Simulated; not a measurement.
# Li2YFeC6N6: a trial structure relaxed, part 3 of 4

The task: take a trial cell of Li2YFeC6N6 to zero force and stress.

DFT PBE, scalar-relativistic, plane waves, PAW.

## 4. Final relaxation

The end of the coarse run is made exact in the group found at a tolerance of 0.06 Å and reduced to its primitive cell. 

Input file input.yaml:

```yaml
crystal:
  lattice:
    - [0.0, 5.3983218191, 5.3983218191]
    - [5.3983218191, 0.0, 5.3983218191]
    - [5.3983218191, 5.3983218191, 0.0]
  atoms:
    - { symbol: Li, position: [0.25, 0.25, 0.25] }
    - { symbol: Li, position: [0.75, 0.75, 0.75] }
    - { symbol: "Y", position: [0.5, 0.5, 0.5] }
    - { symbol: Fe, position: [0.0, 0.0, 0.0] }
    - { symbol: C, position: [0.8268947322, 0.1731052678, 0.1731052678] }
    - { symbol: C, position: [0.1731052678, 0.8268947322, 0.1731052678] }
    - { symbol: C, position: [0.1731052678, 0.1731052678, 0.8268947322] }
    - { symbol: C, position: [0.1731052678, 0.8268947322, 0.8268947322] }
    - { symbol: C, position: [0.8268947322, 0.1731052678, 0.8268947322] }
    - { symbol: C, position: [0.8268947322, 0.8268947322, 0.1731052678] }
    - { symbol: "N", position: [0.7177278889, 0.2822721111, 0.2822721111] }
    - { symbol: "N", position: [0.2822721111, 0.7177278889, 0.2822721111] }
    - { symbol: "N", position: [0.2822721111, 0.2822721111, 0.7177278889] }
    - { symbol: "N", position: [0.2822721111, 0.7177278889, 0.7177278889] }
    - { symbol: "N", position: [0.7177278889, 0.2822721111, 0.7177278889] }
    - { symbol: "N", position: [0.7177278889, 0.7177278889, 0.2822721111] }
basis:
  ecutwfc: 420
kpoints:
  mp_grid: { grid: [6, 6, 6] }
hamiltonian:
  xc: pbe
scf:
  occupations: { method: gaussian, width: 0.1 }
output:
  forces: true
  stress: true
  eigenvalues: true
relax:
  adjacent_minimum: "off"
  f_tol: 0.01
  max_steps: 80
  cell: { stress_tol: 0.05 }
```

Started as:

```
$ dft run input.yaml --threads 1 --pin off --max-ram 2560MiB --backend cpu --events-out ev --progress --plain --runs-dir out
```

Output:

```text
Warning: RAYON_NUM_THREADS=1 ignored (pool sized by the plan → 1); use --threads N
Engine: dft, x86_64-unknown-linux-gnu
Pseudopotentials: kind: paw
Pseudopotential: Li, paw, valence charge 3, recommended cutoff 420 eV (normal), Li.paw
Pseudopotential: Y, paw, valence charge 11, recommended cutoff 420 eV (normal), Y.paw
Pseudopotential: Fe, paw, valence charge 16, recommended cutoff 420 eV (normal), Fe.paw
Pseudopotential: C, paw, valence charge 4, recommended cutoff 420 eV (normal), C.paw
Pseudopotential: N, paw, valence charge 5, recommended cutoff 420 eV (normal), N.paw
Functional definition: PBE
  parameter kappa = 0.804
  parameter beta = 0.06672455060314922
  exchange = pbe_x(kappa = kappa, mu = beta*pi^2/3)
  correlation = pbe_c(beta = beta)
Crystal: 16 atoms, lattice volume = 314.634 Å³
Basis set: ecut = 420 eV, 6183 PW (Γ), exchange–correlation on 108×108×108 points (8 copies of the dense FFT grid, shifted against one another)
Bands: 60, of which v1, the nominal top of the filled ones, is band 44 counted from 1 (43 counted from 0)
Symmetry: 48 space group operations
Space group: Fm-3m (ITA 225), of the structure as read, at distance tolerance 6.8e-5 Å
k-points: 16 of 216
Non-local potential: Li, projectors of the file, l = 0: 3, l = 1: 2, l = 2: 1
Non-local potential: Y, projectors of the file, l = 0: 3, l = 1: 2, l = 2: 2, l = 3: 1
Non-local potential: Fe, projectors of the file, l = 0: 3, l = 1: 2, l = 2: 3, l = 3: 1
Non-local potential: C, projectors of the file, l = 0: 2, l = 1: 2, l = 2: 1
Non-local potential: N, projectors of the file, l = 0: 2, l = 1: 2, l = 2: 1
PAW form: soft (Blöchl's): semilocal exchange-correlation on the pseudo side does not see the compensation charge
PAW one-centre angular grid: Li, 110 points (default); XC on 64 Gauss nodes
PAW one-centre angular grid: Y, 590 points (default); XC on 64 Gauss nodes
PAW one-centre angular grid: Fe, 590 points (default); XC on 64 Gauss nodes
PAW one-centre angular grid: C, 110 points (default); XC on 64 Gauss nodes
PAW one-centre angular grid: N, 110 points (default); XC on 64 Gauss nodes
Initial density: superposition of atomic densities (neutral atoms: chi_scale 0, normalization atom), corrected by the library's trained network
Initial wavefunctions: pseudopotential atomic-orbital guess
Functional: x = pbe(κ = 0.804, μ = 0.2195149727645171), c = pbe(β = 0.06672455060314922)
SCF iter   1: F=—  HF=-12549.429206 eV  |F-HF|=—  |Δ(HF+E_count)|=         —  Δρ=6.64e-3  dr2=5.63e-1  ethr=1.77e-3  ⟨swp⟩=10.4  Hψ=4529  notcnv=0
preconditioner: auto → LDOS  [insulator: Δε(μ)=0.101 eV  Ē_g=10.540 eV  σ=0.100 eV  W_gap=0.52  n_scr=58 (ndim 8)  ℏωp=17.1 eV  f_vac=0.320  D(μ)=3.31/eV (n_scr^D=14)  ε∞_Penn≈3.6  β→1.0]
SCF iter   2: F=—  HF=-12549.368065 eV  |F-HF|=—  |Δ(HF+E_count)|=   6.11e-2  Δρ=9.84e-3  dr2=4.58e-1  ethr=6.47e-4  ⟨swp⟩=3.0  Hψ=1747  notcnv=0  defer=117
SCF iter   3: F=—  HF=-12549.390118 eV  |F-HF|=—  |Δ(HF+E_count)|=   2.21e-2  Δρ=1.02e-2  dr2=4.23e-1  ethr=5.26e-4  ⟨swp⟩=3.0  Hψ=1464  notcnv=0  defer=117
SCF iter   4: F=—  HF=-12549.352704 eV  |F-HF|=—  |Δ(HF+E_count)|=   3.74e-2  Δρ=3.30e-3  dr2=4.39e-2  ethr=4.86e-4  ⟨swp⟩=2.4  Hψ=1570  notcnv=0  defer=109
SCF iter   5: F=—  HF=-12549.352893 eV  |F-HF|=—  |Δ(HF+E_count)|=   1.89e-4  Δρ=2.14e-3  dr2=1.44e-2  ethr=5.04e-5  ⟨swp⟩=2.1  Hψ=1391  notcnv=0  defer=105
SCF iter   6: F=—  HF=-12549.351564 eV  |F-HF|=—  |Δ(HF+E_count)|=   1.33e-3  Δρ=5.57e-4  dr2=2.16e-3  ethr=1.65e-5  ⟨swp⟩=2.1  Hψ=1252  notcnv=0  defer=105
SCF iter   7: F=—  HF=-12549.352345 eV  |F-HF|=—  |Δ(HF+E_count)|=   7.81e-4  Δρ=3.32e-4  dr2=8.95e-4  ethr=2.48e-6  ⟨swp⟩=2.1  Hψ=1316  notcnv=0  defer=105
SCF iter   8: F=—  HF=-12549.352367 eV  |F-HF|=—  |Δ(HF+E_count)|=   2.20e-5  Δρ=8.51e-5  dr2=5.30e-5  ethr=1.03e-6  ⟨swp⟩=2.2  Hψ=1136  notcnv=0  defer=105
SCF iter   9: F=—  HF=-12549.352275 eV  |F-HF|=—  |Δ(HF+E_count)|=   9.14e-5  Δρ=2.13e-5  dr2=3.26e-6  ethr=6.09e-8  ⟨swp⟩=2.2  Hψ=1413  notcnv=0  defer=105
SCF iter  10: F=—  HF=-12549.352276 eV  |F-HF|=—  |Δ(HF+E_count)|=   5.39e-7  Δρ=8.46e-6  dr2=2.96e-7  ethr=3.75e-9  ⟨swp⟩=2.0  Hψ=1482  notcnv=0  defer=105
SCF iter  11: F=-12549.352276 eV  HF=-12549.352276 eV  |F-HF|=1.71e-8  |Δ(HF+E_count)|=   1.82e-8  Δρ=2.68e-6  dr2=2.02e-8  ethr=1.15e-10  ⟨swp⟩=11.9  Hψ=4366  notcnv=0
SCF 1 converged in 11 iterations: F = -12549.352276 eV  dr2 = 2.02e-8
relax step   1: F+E_penalty+E_count = -12549.35227573 eV  Δ(F+E_penalty+E_count) = +0.000e0 eV  max|allowed force component| = 9.063e-3 eV/Å  Δτ_max = 0.0000 Å  P = +0.072 GPa  Ω = 314.634 Å³  (11 SCF iters, dr2 threshold 1.00e-7 eV, accepted)
Crystal: 16 atoms, lattice volume = 315.045 Å³
Initial density: handed on by an earlier stage of this run
Initial wavefunctions: those handed on with the density
iter 1 solved again at ethr=3.62e-7 eV; its pass at ethr=3.10e-3 eV (dr2=3.15e-4 eV) is discarded
SCF iter   1: F=—  HF=-12549.351777 eV  |F-HF|=—  |Δ(HF+E_count)|=         —  Δρ=2.62e-4  dr2=2.83e-4  ethr=3.62e-7  ⟨swp⟩=2.0  Hψ=3430  notcnv=0
preconditioner: auto → LDOS  [metal: Δε(μ)=0.082 eV  Ē_g=8.292 eV  σ=0.100 eV  W_gap=0.43  n_scr=58 (ndim 8)  ℏωp=15.5 eV  f_vac=0.275  D(μ)=4.79/eV (n_scr^D=26)  β→1.0]
SCF iter   2: F=—  HF=-12549.351745 eV  |F-HF|=—  |Δ(HF+E_count)|=   3.25e-5  Δρ=2.12e-4  dr2=1.52e-4  ethr=3.25e-7  ⟨swp⟩=2.0  Hψ=1489  notcnv=0
SCF iter   3: F=—  HF=-12549.351726 eV  |F-HF|=—  |Δ(HF+E_count)|=   1.90e-5  Δρ=1.13e-4  dr2=6.30e-5  ethr=1.75e-7  ⟨swp⟩=2.0  Hψ=1480  notcnv=0
SCF iter   4: F=—  HF=-12549.351683 eV  |F-HF|=—  |Δ(HF+E_count)|=   4.24e-5  Δρ=5.00e-5  dr2=1.06e-5  ethr=7.24e-8  ⟨swp⟩=2.0  Hψ=1008  notcnv=0
SCF iter   5: F=—  HF=-12549.351598 eV  |F-HF|=—  |Δ(HF+E_count)|=   8.55e-5  Δρ=3.37e-5  dr2=4.06e-6  ethr=1.22e-8  ⟨swp⟩=2.0  Hψ=1201  notcnv=0
SCF iter   6: F=—  HF=-12549.351598 eV  |F-HF|=—  |Δ(HF+E_count)|=   3.27e-7  Δρ=4.53e-6  dr2=5.50e-8  ethr=4.67e-9  ⟨swp⟩=1.5  Hψ=985  notcnv=0
SCF iter   7: F=-12549.351598 eV  HF=-12549.351598 eV  |F-HF|=3.44e-9  |Δ(HF+E_count)|=   2.09e-8  Δρ=1.86e-6  dr2=7.66e-9  ethr=1.50e-11  ⟨swp⟩=5.8  Hψ=3781  notcnv=0
SCF 2 converged in 7 iterations: F = -12549.351598 eV  dr2 = 7.66e-9
relax step   2: F+E_penalty+E_count = -12549.35159765 eV  Δ(F+E_penalty+E_count) = +6.781e-4 eV  max|allowed force component| = 9.172e-3 eV/Å  Δτ_max = 0.0009 Å  P = -0.006 GPa  Ω = 315.045 Å³  energy of the carried Pulay correction = -7.221e-4 eV  (7 SCF iters, dr2 threshold 1.31e-8 eV, accepted)
Initial wavefunctions: pseudopotential atomic-orbital guess (no wavefunctions were taken with the density)
iter 1 solved again at ethr=1.58e-7 eV; its pass at ethr=3.10e-3 eV (dr2=1.38e-4 eV) is discarded
SCF iter   1: F=—  HF=-12549.352449 eV  |F-HF|=—  |Δ(HF+E_count)|=         —  Δρ=6.16e-6  dr2=3.79e-8  ethr=1.58e-7  ⟨swp⟩=3.9  Hψ=6948  notcnv=0
eigensolver tolerance schedule: the retry pair's looser diagonalisation over-reported the residual by 3630.09 of it (diagonalisation noise at 0.23 of the residual, at the tolerance the schedule requests for it); recorded, not acted on — ethr = c·dr2/N_el stays at c = 1.0e-1
preconditioner: auto → LDOS  [metal: Δε(μ)=0.078 eV  Ē_g=8.293 eV  σ=0.100 eV  W_gap=0.41  n_scr=58 (ndim 8)  ℏωp=15.5 eV  f_vac=0.274  D(μ)=4.97/eV (n_scr^D=26)  β→1.0]
SCF iter   2: F=—  HF=-12549.352339 eV  |F-HF|=—  |Δ(HF+E_count)|=   1.10e-4  Δρ=3.75e-6  dr2=4.44e-8  ethr=4.36e-11  ⟨swp⟩=3.0  Hψ=2249  notcnv=0
SCF iter   3: F=—  HF=-12549.352339 eV  |F-HF|=—  |Δ(HF+E_count)|=   2.03e-9  Δρ=3.74e-6  dr2=4.78e-8  ethr=4.36e-11  ⟨swp⟩=2.0  Hψ=1429  notcnv=0
SCF iter   4: F=—  HF=-12549.352339 eV  |F-HF|=—  |Δ(HF+E_count)|=   2.87e-9  Δρ=1.18e-6  dr2=5.61e-9  ethr=4.36e-11  ⟨swp⟩=1.6  Hψ=973  notcnv=0
SCF iter   5: F=—  HF=-12549.352339 eV  |F-HF|=—  |Δ(HF+E_count)|=  6.91e-10  Δρ=4.99e-7  dr2=7.89e-10  ethr=6.45e-12  ⟨swp⟩=2.8  Hψ=1449  notcnv=0
SCF iter   6: F=-12549.352339 eV  HF=-12549.352339 eV  |F-HF|=1.09e-11  |Δ(HF+E_count)|=  2.91e-11  Δρ=6.06e-8  dr2=1.72e-11  ethr=1.00e-12  ⟨swp⟩=5.3  Hψ=3771  notcnv=0
SCF 3 converged in 6 iterations: F = -12549.352339 eV  dr2 = 1.72e-11
relax step   3: F+E_penalty+E_count = -12549.35233919 eV  Δ(F+E_penalty+E_count) = -7.415e-4 eV  max|allowed force component| = 9.154e-3 eV/Å  Δτ_max = 0.0000 Å  P = -0.002 GPa  Ω = 315.045 Å³  stress off target by 2.18e-3 GPa  SCF on the basis re-selected at this cell (its energy is not comparable with the rows above)  (6 SCF iters)
basis re-selected at this cell: Δ(F+E_penalty+E_count) = -7.415e-4 eV, ΔP = +0.004 GPa vs the last step (what re-selecting the basis moved, of the pressure what is left beyond the Pulay correction that the steps carried, after the strain that the cell walked since its last selection, with what the two solves' SCF thresholds leave and, on support functions, any second-order correction that the steps lacked; it is no measure of the basis error at this ecutwfc). This SCF's stress stands 2.18e-3 GPa from its target on what of the cell is left free (relax.cell.stress_tol is 5.00e-2 GPa) and its largest allowed force component is 9.15e-3 eV/Å (relax.f_tol is 1.00e-2 eV/Å): within both
SCF converged after 6 iterations
Free energy (F): -12549.352339 eV
Harris-Foulkes:  -12549.352339 eV  (|F-HF|=1.09e-11)
Internal energy: -12549.327513 eV  (E = F + TS)
E sigma→0 (E₀):  -12549.339926 eV
Entropy (-TS):   -0.024826 eV (-1.552 meV/atom)
Fermi energy:    4.304435 eV
--- Per-component energies (eV) ---
  E_band       = -1191.942158
  E_kinetic    = 1989.029849
  E_local      = -10249.407858  (includes V_loc(G=0)·N_el)
  E_nonlocal   = 637.361512
  E_hartree    = 4060.297674
  E_xc         = -946.772663
  E_vxc        = -1172.625437  (∫ρ·V_xc dr)
  E_paw        = -5583.598914  (= ΣΔE_a)
  E_vpaw       = -516.897413  (= ΣTr[D̂ρ^β])
  E_aug_tail   = 0.001554  (compensation charges beyond the density's cutoff)
  E_ewald      = -2456.238667
  E_smearing   = -0.024826  (= −TS)
  E_closure    = 0.000000  (closes the sum)
  Σ components = -12549.352339   (vs F -12549.352339, Δ=0.00e0)
--- Forces (eV/Å), atoms counted from 1 ---
  atom   1  Li    -0.00000000    -0.00000000    -0.00000000
  atom   2  Li     0.00000000     0.00000000     0.00000000
  atom   3  Y      0.00000000    -0.00000000     0.00000000
  atom   4  Fe     0.00000000    -0.00000000     0.00000000
  atom   5  C      0.00448879    -0.00000000    -0.00000000
  atom   6  C     -0.00000000     0.00448879     0.00000000
  atom   7  C     -0.00000000     0.00000000     0.00448879
  atom   8  C     -0.00448879     0.00000000     0.00000000
  atom   9  C      0.00000000    -0.00448879     0.00000000
  atom  10  C      0.00000000     0.00000000    -0.00448879
  atom  11  N      0.00915414     0.00000000     0.00000000
  atom  12  N      0.00000000     0.00915414     0.00000000
  atom  13  N      0.00000000     0.00000000     0.00915414
  atom  14  N     -0.00915414    -0.00000000    -0.00000000
  atom  15  N     -0.00000000    -0.00915414    -0.00000000
  atom  16  N     -0.00000000    -0.00000000    -0.00915414
  max |Σ_I F_I| component: 2.39e-17 eV/Å
--- Stress (GPa, compression-positive) ---
       -0.002176      -0.000000      -0.000000
       -0.000000      -0.002176      -0.000000
       -0.000000      -0.000000      -0.002176
  P = ⅓ Tr σ = -0.0022 GPa (-0.022 kbar)
--- Band table (eV; the first three rows and the last of 16) ---
  k-point 0: bands = ["-85.0275", "-51.1000", "-51.1000", "-51.1000", "-46.0944", "-46.0944", "-40.2083", "-20.3016", "-20.3016", "-20.3016", "-15.9678", "-15.7524", "-15.7524", "-15.7316", "-15.7316", "-15.7316", "-7.3485", "-5.1160", "-5.1160", "-4.8906", "-4.8906", "-4.8906", "-4.1465", "-3.2201", "-3.2201", "-3.2201", "-3.1409", "-3.1409", "-2.5174", "-2.5174", "-2.5174", "-1.8536", "-1.8536", "-1.8536", "-1.3567", "-1.3567", "-1.3567", "-1.3347", "-1.3347", "-1.3347", "0.5327", "0.5327", "0.5327", "3.6228", "4.4702", "4.4702", "4.4702", "4.7442", "5.5020", "5.5020", "5.9695", "5.9695", "5.9695", "6.6095", "6.6095", "6.6095", "6.6376", "6.6376", "6.6376", "7.4773"]
  k-point 1: bands = ["-85.0275", "-51.1000", "-51.1000", "-51.1000", "-46.0944", "-46.0944", "-40.2083", "-20.3017", "-20.3016", "-20.3016", "-15.9526", "-15.7699", "-15.7699", "-15.7480", "-15.7138", "-15.7138", "-7.3111", "-5.1553", "-5.1553", "-5.0980", "-4.8426", "-4.8426", "-3.9204", "-3.2047", "-3.1805", "-3.1805", "-3.1272", "-3.1272", "-2.5794", "-2.5426", "-2.5426", "-1.9249", "-1.9249", "-1.8271", "-1.5004", "-1.5004", "-1.3898", "-1.3892", "-1.2130", "-1.2130", "0.5963", "0.6124", "0.6124", "3.7365", "4.4506", "4.4665", "4.4665", "4.7775", "5.5080", "5.5080", "5.8881", "6.0339", "6.0339", "6.4188", "6.4188", "6.5611", "6.6860", "6.7540", "6.7540", "7.2574"]
  k-point 2: bands = ["-85.0275", "-51.1000", "-51.1000", "-51.1000", "-46.0944", "-46.0944", "-40.2083", "-20.3019", "-20.3016", "-20.3016", "-15.9106", "-15.7924", "-15.7881", "-15.7881", "-15.6955", "-15.6955", "-7.2282", "-5.3914", "-5.2097", "-5.2097", "-4.7712", "-4.7712", "-3.5570", "-3.1833", "-3.1003", "-3.1003", "-3.0653", "-3.0653", "-2.7286", "-2.6287", "-2.6287", "-2.0867", "-2.0867", "-1.7572", "-1.5807", "-1.5807", "-1.5003", "-1.4713", "-1.1495", "-1.1495", "0.7177", "0.7646", "0.7646", "4.0492", "4.4084", "4.4571", "4.4571", "4.7612", "5.5352", "5.5352", "5.7263", "6.0462", "6.0462", "6.3545", "6.3545", "6.4734", "6.8516", "6.8516", "6.8691", "6.9400"]
  k-point 15: bands = ["-85.0275", "-51.1000", "-51.1000", "-51.1000", "-46.0944", "-46.0944", "-40.2083", "-20.3017", "-20.3017", "-20.3017", "-15.9073", "-15.8182", "-15.7695", "-15.7336", "-15.7330", "-15.7094", "-7.2522", "-5.4298", "-5.1702", "-4.8806", "-4.8282", "-4.8054", "-3.6395", "-3.2663", "-3.1822", "-3.0898", "-3.0601", "-2.8488", "-2.7975", "-2.7833", "-2.7597", "-2.0652", "-2.0008", "-1.9921", "-1.9298", "-1.7087", "-1.4752", "-1.1725", "-1.0483", "-1.0054", "0.6710", "0.8873", "0.9685", "4.4980", "4.5640", "4.7059", "4.8040", "4.9358", "5.2390", "5.4629", "5.8467", "5.9200", "6.0047", "6.0448", "6.1936", "6.2747", "6.2960", "6.3486", "6.5491", "6.8235"]
--- Relaxed structure (2 steps of the walk, 2 accepted, 1 SCFs on fresh bases) ---
  F+E_penalty+E_count = -12549.35233919 eV   max|allowed force component| = 9.154e-3 eV/Å   (the final SCF, on the basis selected at the relaxed cell)
  cell:  # Å, volume = 315.0452 Å³
    - [1.7913417303148555e-35, 5.400669509789143, 5.400669509789143]
    - [5.400669509789143, 7.165366921259422e-36, 5.400669509789143]
    - [5.400669509789143, 5.400669509789143, 9.15574662160926e-36]
  atoms:
    - { symbol: Li, position: [0.25, 0.25, 0.25] }
    - { symbol: Li, position: [0.7499999999999999, 0.7499999999999999, 0.7499999999999999] }
    - { symbol: Y, position: [0.5, 0.5, 0.5] }
    - { symbol: Fe, position: [-1.0669656671727532e-20, 1.8828805891284227e-21, 3.1381343152140036e-21] }
    - { symbol: C, position: [0.8269492764079569, 0.17305072359204304, 0.1730507235920431] }
    - { symbol: C, position: [0.17305072359204304, 0.8269492764079569, 0.1730507235920431] }
    - { symbol: C, position: [0.17305072359204304, 0.17305072359204304, 0.8269492764079569] }
    - { symbol: C, position: [0.1730507235920431, 0.8269492764079569, 0.8269492764079569] }
    - { symbol: C, position: [0.8269492764079569, 0.1730507235920431, 0.8269492764079569] }
    - { symbol: C, position: [0.8269492764079569, 0.8269492764079569, 0.1730507235920431] }
    - { symbol: N, position: [0.7178157126301761, 0.28218428736982415, 0.28218428736982415] }
    - { symbol: N, position: [0.28218428736982415, 0.7178157126301761, 0.28218428736982415] }
    - { symbol: N, position: [0.28218428736982415, 0.28218428736982415, 0.7178157126301761] }
    - { symbol: N, position: [0.28218428736982437, 0.7178157126301759, 0.717815712630176] }
    - { symbol: N, position: [0.7178157126301759, 0.28218428736982437, 0.717815712630176] }
    - { symbol: N, position: [0.7178157126301759, 0.7178157126301759, 0.28218428736982437] }
```

Run time: 34 s. Hardware: 1 thread of Intel Xeon 6975P-C (Granite Rapids), shared host; peak memory 0.78 GiB.

Relaxation path:

| step | energy from step 1 (eV/cell) | largest force component (eV/Å) | pressure (GPa) | volume (Å³) |
| --- | --- | --- | --- | --- |
| 1 | 0.0000 | 0.0091 | 0.07 | 314.63 |
| 2 | 0.0007 | 0.0092 | -0.01 | 315.05 |
| 3 | -0.0001 | 0.0092 | 0.00 | 315.05 |

Step 1 is the start. Step 3 repeats the geometry before it on a plane-wave basis chosen anew for that cell, so its energy need not be comparable with the rows above.

|  | before | after | change |
| --- | --- | --- | --- |
| a (Å) | 7.634 | 7.638 | 0.0 % |
| b (Å) | 7.634 | 7.638 | 0.0 % |
| c (Å) | 7.634 | 7.638 | 0.0 % |
| volume (Å³/atom) | 19.66 | 19.69 | +0.1 % |
| shortest distance (Å) | 1.179 | 1.179 | 0.0 % |
| space group (0.01 Å) | Fm-3m | Fm-3m | same |

The run keeps the 48 symmetry operations of the start, so it could not have lowered the symmetry.

[end of part 3 of 4]
